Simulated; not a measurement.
# GdO2 (CdI2 type): response to moved atoms and strain

Method: DFT PBEsol, scalar-relativistic, plane waves, PAW.

## 1. The system as given

The structure is trigonal, space group P-3m1 (No. 164). The conventional cell has a = 3.539 Å, b = 3.539 Å, c = 4.411 Å, α = 90.00°, β = 90.00°, γ = 120.00°. Around Gd (site symmetry -3m) lie 6 O at 2.25 Å. O (site symmetry 3m) is surrounded by 3 Gd at 2.25 Å.

As a file:

```xyz
3
Lattice="3.5389 0.0000 0.0000 -1.7695 3.0648 0.0000 0.0000 0.0000 4.4108" Properties=species:S:1:pos:R:3 pbc="T T T"
Gd    0.0000    0.0000    0.0000
O     0.0000    2.0432    0.9338
O     1.7695    1.0216    3.4771
```

This cell comes from an earlier session at PBEsol: 15.947 Å³/atom at -0.01 GPa, on a 10×10×6 mesh.

The changes: atom 2 (O) moved 0.08 Å along y; strain e3 = +0.03, atoms carried along.

## 2. Atom 2 (O) moved 0.08 Å along y

input.yaml

```yaml
crystal:
  lattice:
    - [3.538931021, 0.0, 0.0]
    - [-1.7694655105, 3.0648041664, 0.0]
    - [0.0, 0.0, 4.4108164337]
  atoms:
    - { symbol: Gd, position: [0.0, 0.0, 0.0], spin: 7.23 }
    - { symbol: O, position: [0.3463847382, 0.6927694764, 0.2116975192] }
    - { symbol: O, position: [0.6666666667, 0.3333333333, 0.7883024808] }
basis:
  ecutwfc: 420
  ecutrho_ratio: 4
kpoints:
  mp_grid: { grid: [10, 10, 6] }
hamiltonian:
  xc: pbesol
scf:
  occupations: { method: gaussian, width: 0.05 }
  lower_state_search: "off"
output:
  forces: true
  stress: true
  eigenvalues: true
  populations: true
magnetization:
  spin_polarized: true
checkpoint:
  read: start.run
  write: ck
  compress: false
  write_wavefunctions: false
  write_every: 100000
```

start.run holds the converged state of the cell before the atoms were moved.

What time and memory should one allow on 4 threads of an Arm CPU, shared host?

About 22 s, with a peak of 0.62 GiB.
